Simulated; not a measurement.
# ThSO: an internal coordinate against the cell

A grid of calculations on ThSO (P4/nmm, No. 129; 6 atoms in the cell), to see where the energy is lowest and how it rises around there.

Computed with an electronic-structure code (DFT PBE, scalar-relativistic, plane waves, PAW, unless a step's input says otherwise).

71 further runs of the same task are left out: 71 set aside as unsound or not needed.

### 1 Starting point

Symmetry: P4/nmm, No. 129, tetragonal system. The conventional cell has a = 4.015 Å, b = 4.015 Å, c = 7.079 Å, α = 90.00°, β = 90.00°, γ = 90.00°. Around Th (site symmetry 4mm) lie 4 O at 2.48 Å and 5 S at 3.02 to 3.14 Å. O (site symmetry -4m2) is surrounded by 4 Th at 2.48 Å. S (site symmetry 4mm) has 5 Th at 3.02 to 3.14 Å as nearest neighbours.

Coordinates:

```
CELL_PARAMETERS angstrom
4.01549 0.00000 0.00000
0.00000 4.01549 0.00000
0.00000 0.00000 7.07938
ATOMIC_POSITIONS crystal
Th 0.50000 0.00000 0.20580
Th 0.00000 0.50000 0.79420
O 0.00000 0.00000 0.00000
O 0.50000 0.50000 0.00000
S 0.50000 0.00000 0.64970
S 0.00000 0.50000 0.35030
```

### 2 Probe: one point at the start

File input.yaml:

```yaml
crystal:
  lattice:
    - [4.0154909003, 0.0, 0.0]
    - [0.0, 4.0154909003, 0.0]
    - [0.0, 0.0, 7.0793788475]
  atoms:
    - { symbol: Th, position: [0.5, 0.0, 0.2058] }
    - { symbol: Th, position: [0.0, 0.5, 0.7942] }
    - { symbol: O, position: [0.0, 0.0, 0.0] }
    - { symbol: O, position: [0.5, 0.5, 0.0] }
    - { symbol: S, position: [0.5, 0.0, 0.6497] }
    - { symbol: S, position: [0.0, 0.5, 0.3503] }
basis:
  ecutwfc: 420
kpoints:
  mp_grid: { grid: [4, 4, 4] }
hamiltonian:
  xc: pbe
scf:
  occupations: { method: gaussian, width: 0.1 }
output:
  forces: true
  stress: true
  eigenvalues: true
```

Started as:

```
$ dft run input.yaml --threads 4 --pin off --max-ram 10240MiB --backend cpu --events-out ev --progress --plain --runs-dir out
```

Standard output, cut to the lines that bear on the results:

```text
[...]
SCF converged after 6 iterations
Free energy (F): -29419.237383 eV
[...]
E sigma→0 (E₀):  -29419.237383 eV
Fermi energy:    11.681298 eV
[...]
--- Forces (eV/Å), atoms counted from 1 ---
  atom   1  Th     0.00000000     0.00000000    -1.67656543
  atom   2  Th     0.00000000     0.00000000     1.67656543
  atom   3  O      0.00000000     0.00000000    -0.00000000
  atom   4  O      0.00000000     0.00000000     0.00000000
  atom   5  S      0.00000000     0.00000000    -0.58641107
  atom   6  S      0.00000000     0.00000000     0.58641107
[...]
--- Stress (GPa, compression-positive) ---
       -6.958088       0.000000       0.000000
        0.000000      -6.958088       0.000000
        0.000000       0.000000     -10.267846
  P = ⅓ Tr σ = -8.0613 GPa (-80.613 kbar)
--- Band table (eV; the first three rows and the last of 18) ---
[...]
```

It took 2 s on 4 threads of Arm Neoverse V1, shared host; peak memory 0.45 GiB.

Read-out: pressure -8.1 GPa, largest force 1.68 eV/Å, gap on this mesh 0.91 eV. Stress or forces are large, so a loose relaxation on a coarse mesh comes first.

### 3 Coarse relaxation

Changes to input.yaml since step 2:

```diff
@@ -15,3 +15,3 @@
 kpoints:
-  mp_grid: { grid: [4, 4, 4] }
+  mp_grid: { grid: [6, 6, 4] }
 hamiltonian:
@@ -24 +24,6 @@
   eigenvalues: true
+relax:
+  adjacent_minimum: "off"
+  f_tol: 0.05
+  max_steps: 80
+  cell: { stress_tol: 0.5 }
```

Started as:

```
$ dft run input.yaml --threads 4 --pin off --max-ram 10240MiB --backend cpu --events-out ev --progress --plain --runs-dir out
```

Standard output:

```text
Warning: RAYON_NUM_THREADS=4 ignored (pool sized by the plan → 4); use --threads N
Engine: dft, aarch64-unknown-linux-gnu
Pseudopotentials: kind: paw
Pseudopotential: Th, paw, valence charge 12, recommended cutoff 420 eV (normal), Th.paw
Pseudopotential: O, paw, valence charge 6, recommended cutoff 420 eV (normal), O.paw
Pseudopotential: S, paw, valence charge 6, recommended cutoff 420 eV (normal), S.paw
Functional definition: PBE
  parameter kappa = 0.804
  parameter beta = 0.06672455060314922
  exchange = pbe_x(kappa = kappa, mu = beta*pi^2/3)
  correlation = pbe_c(beta = beta)
Crystal: 6 atoms, lattice volume = 114.149 Å³
Basis set: ecut = 420 eV, 2207 PW (Γ), exchange–correlation on 54×54×96 points (8 copies of the dense FFT grid, shifted against one another)
Bands: 30, of which v1, the nominal top of the filled ones, is band 24 counted from 1 (23 counted from 0)
Symmetry: 16 space group operations
Space group: P4/nmm (ITA 129), of the structure as read, at distance tolerance 4.9e-5 Å
k-points: 30 of 144
Non-local potential: Th, projectors of the file, l = 0: 3, l = 1: 2, l = 2: 2, l = 3: 3
Non-local potential: O, projectors of the file, l = 0: 2, l = 1: 2, l = 2: 1
Non-local potential: S, projectors of the file, l = 0: 2, l = 1: 2, l = 2: 2
PAW form: soft (Blöchl's): semilocal exchange-correlation on the pseudo side does not see the compensation charge
PAW one-centre angular grid: Th, 590 points (default); XC on 64 Gauss nodes
PAW one-centre angular grid: O, 110 points (default); XC on 64 Gauss nodes
PAW one-centre angular grid: S, 110 points (default); XC on 64 Gauss nodes
Initial density: superposition of atomic densities (neutral atoms: chi_scale 0, normalization atom), corrected by the library's trained network
Initial wavefunctions: pseudopotential atomic-orbital guess
Functional: x = pbe(κ = 0.804, μ = 0.2195149727645171), c = pbe(β = 0.06672455060314922)
SCF iter   1: F=—  HF=-29419.229467 eV  |F-HF|=—  |Δ(HF+E_count)|=         —  Δρ=4.65e-3  dr2=1.20e-2  ethr=1.77e-3  ⟨swp⟩=4.9  Hψ=3897  notcnv=0
preconditioner: auto → Resta (q_TF=auto, 2.361 Å⁻¹)  ε∞=5.0  [insulator: Δε(μ)=0.915 eV  Ē_g=11.467 eV  σ=0.100 eV  W_gap=1.00  n_scr=20 (ndim 8)  ℏωp=23.1 eV  f_vac=0.000  D(μ)=0.00/eV (n_scr^D=0)  ε∞_Penn≈5.0]
SCF iter   2: F=—  HF=-29419.236966 eV  |F-HF|=—  |Δ(HF+E_count)|=   7.50e-3  Δρ=2.63e-3  dr2=2.39e-3  ethr=2.49e-5  ⟨swp⟩=2.1  Hψ=1529  notcnv=0
SCF iter   3: F=—  HF=-29419.240634 eV  |F-HF|=—  |Δ(HF+E_count)|=   3.67e-3  Δρ=1.22e-3  dr2=1.20e-3  ethr=4.98e-6  ⟨swp⟩=2.0  Hψ=1511  notcnv=0
SCF iter   4: F=—  HF=-29419.240954 eV  |F-HF|=—  |Δ(HF+E_count)|=   3.20e-4  Δρ=1.87e-4  dr2=1.59e-5  ethr=2.51e-6  ⟨swp⟩=2.0  Hψ=1274  notcnv=0
SCF iter   5: F=—  HF=-29419.240977 eV  |F-HF|=—  |Δ(HF+E_count)|=   2.31e-5  Δρ=3.43e-5  dr2=8.45e-7  ethr=3.30e-8  ⟨swp⟩=2.0  Hψ=1565  notcnv=0
SCF iter   6: F=-29419.240978 eV  HF=-29419.240978 eV  |F-HF|=5.20e-8  |Δ(HF+E_count)|=   1.20e-6  Δρ=7.01e-6  dr2=3.17e-8  ethr=2.08e-10  ⟨swp⟩=11.5  Hψ=4742  notcnv=0
SCF 1 converged in 6 iterations: F = -29419.240978 eV  dr2 = 3.17e-8
relax step   1: F+E_penalty+E_count = -29419.24097830 eV  Δ(F+E_penalty+E_count) = +0.000e0 eV  max|allowed force component| = 1.677e0 eV/Å  Δτ_max = 0.0000 Å  P = -8.075 GPa  Ω = 114.149 Å³  (6 SCF iters, dr2 threshold 1.00e-7 eV, accepted)
Crystal: 6 atoms, lattice volume = 102.484 Å³
Basis set: ecut = 420 eV, 2047 PW (Γ), exchange–correlation on 54×54×96 points (8 copies of the dense FFT grid, shifted against one another)
Initial density: handed on by an earlier stage of this run
Initial wavefunctions: those handed on with the density
iter 1 solved again at ethr=8.10e-4 eV; its pass at ethr=3.10e-3 eV (dr2=3.89e-1 eV) is discarded
SCF iter   1: F=—  HF=-29418.774731 eV  |F-HF|=—  |Δ(HF+E_count)|=         —  Δρ=2.25e-2  dr2=3.98e-1  ethr=8.10e-4  ⟨swp⟩=1.0  Hψ=6708  notcnv=0
preconditioner: auto → Resta (q_TF=auto, 2.404 Å⁻¹)  ε∞=5.0  [insulator: Δε(μ)=0.955 eV  Ē_g=12.115 eV  σ=0.100 eV  W_gap=1.00  n_scr=20 (ndim 8)  ℏωp=24.3 eV  f_vac=0.000  D(μ)=0.00/eV (n_scr^D=0)  ε∞_Penn≈5.0]
SCF iter   2: F=—  HF=-29418.698484 eV  |F-HF|=—  |Δ(HF+E_count)|=   7.62e-2  Δρ=8.75e-3  dr2=4.68e-2  ethr=8.10e-4  ⟨swp⟩=2.7  Hψ=1511  notcnv=0
SCF iter   3: F=—  HF=-29418.693095 eV  |F-HF|=—  |Δ(HF+E_count)|=   5.39e-3  Δρ=4.69e-3  dr2=1.16e-2  ethr=9.75e-5  ⟨swp⟩=2.1  Hψ=1611  notcnv=0  defer=51
SCF iter   4: F=—  HF=-29418.693256 eV  |F-HF|=—  |Δ(HF+E_count)|=   1.61e-4  Δρ=1.14e-3  dr2=1.15e-3  ethr=2.42e-5  ⟨swp⟩=2.7  Hψ=1573  notcnv=0  defer=51
SCF iter   5: F=—  HF=-29418.693309 eV  |F-HF|=—  |Δ(HF+E_count)|=   5.24e-5  Δρ=2.61e-4  dr2=6.07e-5  ethr=2.39e-6  ⟨swp⟩=2.0  Hψ=1196  notcnv=0  defer=51
SCF iter   6: F=—  HF=-29418.693285 eV  |F-HF|=—  |Δ(HF+E_count)|=   2.42e-5  Δρ=3.83e-5  dr2=1.16e-6  ethr=1.26e-7  ⟨swp⟩=2.0  Hψ=1456  notcnv=0  defer=51
SCF iter   7: F=-29418.693285 eV  HF=-29418.693285 eV  |F-HF|=1.17e-8  |Δ(HF+E_count)|=   6.88e-7  Δρ=5.60e-6  dr2=2.74e-8  ethr=1.25e-9  ⟨swp⟩=12.3  Hψ=4930  notcnv=0
SCF 2 converged in 7 iterations: F = -29418.693285 eV  dr2 = 2.74e-8
relax step   2: F+E_penalty+E_count = -29418.69328528 eV  Δ(F+E_penalty+E_count) = +5.477e-1 eV  max|allowed force component| = 4.620e0 eV/Å  Δτ_max = 0.1972 Å  P = +13.953 GPa  Ω = 102.484 Å³  energy of the carried Pulay correction = +1.573e-2 eV  (7 SCF iters, dr2 threshold 6.00e-7 eV, rejected (line search))
Crystal: 6 atoms, lattice volume = 109.572 Å³
Basis set: ecut = 420 eV, 2151 PW (Γ), exchange–correlation on 54×54×96 points (8 copies of the dense FFT grid, shifted against one another)
iter 1 solved again at ethr=6.64e-4 eV; its pass at ethr=3.10e-3 eV (dr2=3.19e-1 eV) is discarded
SCF iter   1: F=—  HF=-29419.583859 eV  |F-HF|=—  |Δ(HF+E_count)|=         —  Δρ=1.84e-2  dr2=3.16e-1  ethr=6.64e-4  ⟨swp⟩=1.2  Hψ=6107  notcnv=0
preconditioner: auto → Resta (q_TF=auto, 2.378 Å⁻¹)  ε∞=5.0  [insulator: Δε(μ)=1.136 eV  Ē_g=11.751 eV  σ=0.100 eV  W_gap=1.00  n_scr=20 (ndim 8)  ℏωp=23.5 eV  f_vac=0.000  D(μ)=0.00/eV (n_scr^D=0)  ε∞_Penn≈5.0]
SCF iter   2: F=—  HF=-29419.536215 eV  |F-HF|=—  |Δ(HF+E_count)|=   4.76e-2  Δρ=7.37e-3  dr2=4.10e-2  ethr=6.59e-4  ⟨swp⟩=2.9  Hψ=1548  notcnv=0
SCF iter   3: F=—  HF=-29419.533985 eV  |F-HF|=—  |Δ(HF+E_count)|=   2.23e-3  Δρ=4.20e-3  dr2=1.05e-2  ethr=8.54e-5  ⟨swp⟩=2.1  Hψ=1693  notcnv=0  defer=47
SCF iter   4: F=—  HF=-29419.535355 eV  |F-HF|=—  |Δ(HF+E_count)|=   1.37e-3  Δρ=9.32e-4  dr2=7.02e-4  ethr=2.19e-5  ⟨swp⟩=2.2  Hψ=1352  notcnv=0  defer=47
SCF iter   5: F=—  HF=-29419.535697 eV  |F-HF|=—  |Δ(HF+E_count)|=   3.42e-4  Δρ=1.86e-4  dr2=3.66e-5  ethr=1.46e-6  ⟨swp⟩=2.2  Hψ=1390  notcnv=0  defer=47
SCF iter   6: F=—  HF=-29419.535739 eV  |F-HF|=—  |Δ(HF+E_count)|=   4.22e-5  Δρ=3.12e-5  dr2=1.22e-6  ethr=7.62e-8  ⟨swp⟩=2.0  Hψ=1471  notcnv=0  defer=47
SCF iter   7: F=—  HF=-29419.535738 eV  |F-HF|=—  |Δ(HF+E_count)|=   1.64e-6  Δρ=5.75e-6  dr2=3.41e-8  ethr=2.54e-9  ⟨swp⟩=2.0  Hψ=1547  notcnv=0  defer=47
SCF iter   8: F=-29419.535738 eV  HF=-29419.535738 eV  |F-HF|=7.39e-10  |Δ(HF+E_count)|=   1.36e-8  Δρ=1.36e-6  dr2=2.43e-9  ethr=1.25e-11  ⟨swp⟩=13.0  Hψ=5069  notcnv=0
the search or the solves at the SCF's close seem to have found levels that the self-consistency loop had missed (the run counts 2). By its estimate they hold under 1e-12 electrons; where the run keeps them, the occupations were computed again with them
SCF 3 converged in 8 iterations: F = -29419.535738 eV  dr2 = 2.43e-9
relax step   3: F+E_penalty+E_count = -29419.53573763 eV  Δ(F+E_penalty+E_count) = -2.948e-1 eV  max|allowed force component| = 4.381e-1 eV/Å  Δτ_max = 0.0431 Å  P = -2.598 GPa  Ω = 109.572 Å³  energy of the carried Pulay correction = +5.978e-3 eV  (8 SCF iters, accepted)
Crystal: 6 atoms, lattice volume = 106.911 Å³
Basis set: ecut = 420 eV, 2087 PW (Γ), exchange–correlation on 54×54×96 points (8 copies of the dense FFT grid, shifted against one another)
iter 1 solved again at ethr=4.08e-5 eV; its pass at ethr=3.10e-3 eV (dr2=1.96e-2 eV) is discarded
SCF iter   1: F=—  HF=-29419.579278 eV  |F-HF|=—  |Δ(HF+E_count)|=         —  Δρ=3.22e-3  dr2=2.04e-2  ethr=4.08e-5  ⟨swp⟩=1.6  Hψ=5429  notcnv=0
preconditioner: auto → Resta (q_TF=auto, 2.387 Å⁻¹)  ε∞=5.1  [insulator: Δε(μ)=1.069 eV  Ē_g=11.801 eV  σ=0.100 eV  W_gap=1.00  n_scr=20 (ndim 8)  ℏωp=23.8 eV  f_vac=0.000  D(μ)=0.00/eV (n_scr^D=0)  ε∞_Penn≈5.1]
SCF iter   2: F=—  HF=-29419.575246 eV  |F-HF|=—  |Δ(HF+E_count)|=   4.03e-3  Δρ=1.81e-3  dr2=5.25e-3  ethr=4.08e-5  ⟨swp⟩=2.1  Hψ=1040  notcnv=0
SCF iter   3: F=—  HF=-29419.574138 eV  |F-HF|=—  |Δ(HF+E_count)|=   1.11e-3  Δρ=3.12e-4  dr2=8.90e-5  ethr=1.09e-5  ⟨swp⟩=2.2  Hψ=1351  notcnv=0
SCF iter   4: F=—  HF=-29419.574035 eV  |F-HF|=—  |Δ(HF+E_count)|=   1.03e-4  Δρ=1.54e-4  dr2=2.40e-5  ethr=1.85e-7  ⟨swp⟩=2.0  Hψ=1424  notcnv=0
SCF iter   5: F=—  HF=-29419.574032 eV  |F-HF|=—  |Δ(HF+E_count)|=   3.62e-6  Δρ=5.74e-5  dr2=2.51e-6  ethr=4.99e-8  ⟨swp⟩=2.0  Hψ=1543  notcnv=0
SCF iter   6: F=-29419.574032 eV  HF=-29419.574032 eV  |F-HF|=9.85e-8  |Δ(HF+E_count)|=   4.74e-7  Δρ=1.36e-5  dr2=1.92e-7  ethr=1.25e-9  ⟨swp⟩=9.9  Hψ=4732  notcnv=0
SCF 4 converged in 6 iterations: F = -29419.574032 eV  dr2 = 1.92e-7
relax step   4: F+E_penalty+E_count = -29419.57403232 eV  Δ(F+E_penalty+E_count) = -3.829e-2 eV  max|allowed force component| = 1.192e-1 eV/Å  Δτ_max = 0.0554 Å  P = +0.653 GPa  Ω = 106.911 Å³  energy of the carried Pulay correction = +9.566e-3 eV  (6 SCF iters, dr2 threshold 6.00e-7 eV, accepted)
Crystal: 6 atoms, lattice volume = 107.510 Å³
Basis set: ecut = 420 eV, 2103 PW (Γ), exchange–correlation on 54×54×96 points (8 copies of the dense FFT grid, shifted against one another)
iter 1 solved again at ethr=4.14e-6 eV; its pass at ethr=3.10e-3 eV (dr2=1.99e-3 eV) is discarded
SCF iter   1: F=—  HF=-29419.577046 eV  |F-HF|=—  |Δ(HF+E_count)|=         —  Δρ=9.57e-4  dr2=2.01e-3  ethr=4.14e-6  ⟨swp⟩=3.2  Hψ=5584  notcnv=0
preconditioner: auto → Resta (q_TF=auto, 2.385 Å⁻¹)  ε∞=5.0  [insulator: Δε(μ)=1.134 eV  Ē_g=11.811 eV  σ=0.100 eV  W_gap=1.00  n_scr=20 (ndim 8)  ℏωp=23.8 eV  f_vac=0.000  D(μ)=0.00/eV (n_scr^D=0)  ε∞_Penn≈5.0]
SCF iter   2: F=—  HF=-29419.576697 eV  |F-HF|=—  |Δ(HF+E_count)|=   3.49e-4  Δρ=5.26e-4  dr2=3.98e-4  ethr=4.14e-6  ⟨swp⟩=2.6  Hψ=1396  notcnv=0
SCF iter   3: F=—  HF=-29419.576534 eV  |F-HF|=—  |Δ(HF+E_count)|=   1.62e-4  Δρ=3.59e-4  dr2=1.38e-4  ethr=8.30e-7  ⟨swp⟩=2.0  Hψ=1546  notcnv=0
SCF iter   4: F=—  HF=-29419.576509 eV  |F-HF|=—  |Δ(HF+E_count)|=   2.49e-5  Δρ=6.68e-5  dr2=4.00e-6  ethr=2.87e-7  ⟨swp⟩=2.0  Hψ=1344  notcnv=0
SCF iter   5: F=-29419.576510 eV  HF=-29419.576510 eV  |F-HF|=2.78e-8  |Δ(HF+E_count)|=   8.59e-7  Δρ=1.26e-5  dr2=1.61e-7  ethr=1.25e-9  ⟨swp⟩=9.3  Hψ=4838  notcnv=0
SCF 5 converged in 5 iterations: F = -29419.576510 eV  dr2 = 1.61e-7
relax step   5: F+E_penalty+E_count = -29419.57651036 eV  Δ(F+E_penalty+E_count) = -2.478e-3 eV  max|allowed force component| = 2.871e-2 eV/Å  Δτ_max = 0.0160 Å  P = -0.002 GPa  Ω = 107.510 Å³  energy of the carried Pulay correction = +8.751e-3 eV  (5 SCF iters, dr2 threshold 6.00e-7 eV, accepted)
Initial wavefunctions: pseudopotential atomic-orbital guess (no wavefunctions were taken with the density)
iter 1 solved again at ethr=2.59e-8 eV; its pass at ethr=3.10e-3 eV (dr2=1.25e-5 eV) is discarded
SCF iter   1: F=—  HF=-29419.570426 eV  |F-HF|=—  |Δ(HF+E_count)|=         —  Δρ=2.36e-4  dr2=8.95e-6  ethr=2.59e-8  ⟨swp⟩=5.4  Hψ=7285  notcnv=0
preconditioner: auto → Resta (q_TF=auto, 2.385 Å⁻¹)  ε∞=5.0  [insulator: Δε(μ)=1.129 eV  Ē_g=11.804 eV  σ=0.100 eV  W_gap=1.00  n_scr=20 (ndim 8)  ℏωp=23.8 eV  f_vac=0.000  D(μ)=0.00/eV (n_scr^D=0)  ε∞_Penn≈5.0]
SCF iter   2: F=—  HF=-29419.570336 eV  |F-HF|=—  |Δ(HF+E_count)|=   8.93e-5  Δρ=1.16e-4  dr2=3.37e-6  ethr=1.86e-8  ⟨swp⟩=2.0  Hψ=1542  notcnv=0
SCF iter   3: F=—  HF=-29419.570343 eV  |F-HF|=—  |Δ(HF+E_count)|=   6.43e-6  Δρ=5.35e-5  dr2=3.96e-7  ethr=7.01e-9  ⟨swp⟩=2.0  Hψ=1202  notcnv=0
SCF iter   4: F=-29419.570344 eV  HF=-29419.570344 eV  |F-HF|=3.19e-9  |Δ(HF+E_count)|=   1.04e-6  Δρ=2.52e-6  dr2=3.62e-9  ethr=1.25e-11  ⟨swp⟩=4.8  Hψ=4587  notcnv=0
SCF 6 converged in 4 iterations: F = -29419.570344 eV  dr2 = 3.62e-9
relax step   6: F+E_penalty+E_count = -29419.57034396 eV  Δ(F+E_penalty+E_count) = +6.166e-3 eV  max|allowed force component| = 2.948e-2 eV/Å  Δτ_max = 0.0000 Å  P = -0.095 GPa  Ω = 107.510 Å³  stress off target by 1.53e-1 GPa  SCF on the basis re-selected at this cell (its energy is not comparable with the rows above)  (4 SCF iters)
basis re-selected at this cell: Δ(F+E_penalty+E_count) = +6.166e-3 eV, ΔP = -0.093 GPa vs the last step (what re-selecting the basis moved, of the pressure what is left beyond the Pulay correction that the steps carried, after the strain that the cell walked since its last selection, with what the two solves' SCF thresholds leave and, on support functions, any second-order correction that the steps lacked; it is no measure of the basis error at this ecutwfc). This SCF's stress stands 1.53e-1 GPa from its target on what of the cell is left free (relax.cell.stress_tol is 5.00e-1 GPa) and its largest allowed force component is 2.95e-2 eV/Å (relax.f_tol is 5.00e-2 eV/Å): within both
SCF converged after 4 iterations
Free energy (F): -29419.570344 eV
Harris-Foulkes:  -29419.570344 eV  (|F-HF|=3.19e-9)
Internal energy: -29419.570344 eV  (E = F + TS)
E sigma→0 (E₀):  -29419.570344 eV
Fermi energy:    12.675191 eV
--- Per-component energies (eV) ---
  E_band       = 46.193740
  E_kinetic    = 1021.580185
  E_local      = -1751.768803  (includes V_loc(G=0)·N_el)
  E_nonlocal   = 468.293734
  E_hartree    = 603.088262
  E_xc         = -1124.269351
  E_vxc        = -724.225571  (∫ρ·V_xc dr)
  E_paw        = -25613.359644  (= ΣΔE_a)
  E_vpaw       = -173.868618  (= ΣTr[D̂ρ^β])
  E_aug_tail   = 0.004882  (compensation charges beyond the density's cutoff)
  E_ewald      = -3023.139608
  E_smearing   = -0.000000  (= −TS)
  E_closure    = -0.000000  (closes the sum)
  Σ components = -29419.570344   (vs F -29419.570344, Δ=0.00e0)
--- Forces (eV/Å), atoms counted from 1 ---
  atom   1  Th     0.00000000     0.00000000     0.02948436
  atom   2  Th     0.00000000     0.00000000    -0.02948436
  atom   3  O      0.00000000     0.00000000    -0.00000000
  atom   4  O      0.00000000     0.00000000     0.00000000
  atom   5  S      0.00000000     0.00000000     0.00168536
  atom   6  S      0.00000000     0.00000000    -0.00168536
  max |Σ_I F_I| component: 7.63e-17 eV/Å
--- Stress (GPa, compression-positive) ---
       -0.066255       0.000000       0.000000
        0.000000      -0.066255       0.000000
        0.000000       0.000000      -0.153027
  P = ⅓ Tr σ = -0.0952 GPa (-0.952 kbar)
--- Band table (eV; the first three rows and the last of 30) ---
  k-point 0: bands = ["-26.3972", "-26.3146", "-7.6653", "-5.6975", "-4.4557", "-4.4557", "-4.1273", "-4.0563", "-4.0563", "-2.9238", "0.7812", "0.9718", "7.3961", "7.4453", "7.5657", "7.5657", "9.0148", "9.0148", "9.2137", "10.2789", "10.2789", "12.0828", "12.1077", "12.1077", "13.2364", "14.5528", "15.1227", "15.3191", "15.3191", "15.5834"]
  k-point 1: bands = ["-26.3960", "-26.3158", "-7.6534", "-5.6975", "-4.4467", "-4.4467", "-4.3018", "-4.0665", "-4.0665", "-2.6747", "0.6039", "1.0814", "7.1498", "7.4365", "7.6122", "7.6122", "8.8743", "8.8743", "9.5986", "10.5283", "10.5283", "11.5786", "11.9007", "11.9007", "13.4321", "14.3712", "15.1463", "15.3921", "15.3921", "15.4642"]
  k-point 2: bands = ["-26.3947", "-26.3171", "-7.6411", "-5.6975", "-4.4386", "-4.4373", "-4.4373", "-4.0772", "-4.0772", "-2.4548", "0.4595", "1.1508", "6.9397", "7.4275", "7.6650", "7.6650", "8.7466", "8.7466", "10.1885", "10.8522", "10.8522", "10.8765", "11.6002", "11.6002", "13.8590", "13.9564", "15.1821", "15.3822", "15.4314", "15.4894"]
  k-point 29: bands = ["-26.2999", "-26.2999", "-7.6823", "-7.6823", "-4.6414", "-4.6414", "-4.4980", "-4.4980", "-2.3052", "-2.3052", "0.8769", "0.8769", "6.9792", "6.9792", "8.5337", "8.5337", "9.2228", "9.2228", "9.4280", "9.4280", "11.0407", "11.0407", "11.1529", "11.1529", "15.1658", "15.1658", "15.2541", "15.2541", "15.3730", "15.3730"]
--- Relaxed structure (5 steps of the walk, 4 accepted, 1 SCFs on fresh bases) ---
  F+E_penalty+E_count = -29419.57034396 eV   max|allowed force component| = 2.948e-2 eV/Å   (the final SCF, on the basis selected at the relaxed cell)
  cell:  # Å, volume = 107.5101 Å³
    - [3.977976169411233, -2.3913670563903893e-34, 0.0]
    - [-2.3913670563903893e-34, 3.977976169411233, 0.0]
    - [0.0, 0.0, 6.793992005619249]
  atoms:
    - { symbol: Th, position: [0.5, -1.74863292266139e-36, 0.1995863268666825] }
    - { symbol: Th, position: [1.024199283273099e-35, 0.5, 0.8004136731333175] }
    - { symbol: O, position: [4.2466799550347994e-36, 4.996094064746825e-37, -1.6335929213991277e-19] }
    - { symbol: O, position: [0.5, 0.5, -1.6335929213991275e-19] }
    - { symbol: S, position: [0.5, -2.498047032373422e-37, 0.6380467690402831] }
    - { symbol: S, position: [-1.224043045862972e-35, 0.5, 0.36195323095971704] }
```

Run time: 13 s. Hardware: 4 threads of Arm Neoverse V1, shared host; peak memory 0.49 GiB.

The steps of the relaxation:

```
step  E - E(step 1) (eV/cell)  largest force component (eV/Å)  pressure (GPa)  volume (Å³)
   1                   0.0000                          1.6766           -8.07       114.15
   2                   0.5477                          4.6205           13.95       102.48
   3                  -0.2948                          0.4381           -2.60       109.57
   4                  -0.3331                          0.1192            0.65       106.91
   5                  -0.3355                          0.0287            0.00       107.51
   6                  -0.3294                          0.0295           -0.10       107.51
```

Step 1 is the start. Step 6 repeats the geometry before it on a plane-wave basis chosen anew for that cell, so its energy need not be comparable with the rows above. Step 2 was tried and not accepted.

|  | before | after | change |
| --- | --- | --- | --- |
| a (Å) | 4.015 | 3.978 | -0.9 % |
| b (Å) | 4.015 | 3.978 | -0.9 % |
| c (Å) | 7.079 | 6.794 | -4.0 % |
| volume (Å³/atom) | 19.02 | 17.92 | -5.8 % |
| shortest distance (Å) | 2.481 | 2.407 | -3.0 % |
| space group (0.01 Å) | P4/nmm | P4/nmm | same |

The run keeps the 16 symmetry operations of the start, so it could not have lowered the symmetry.

[end of part 1 of 4]
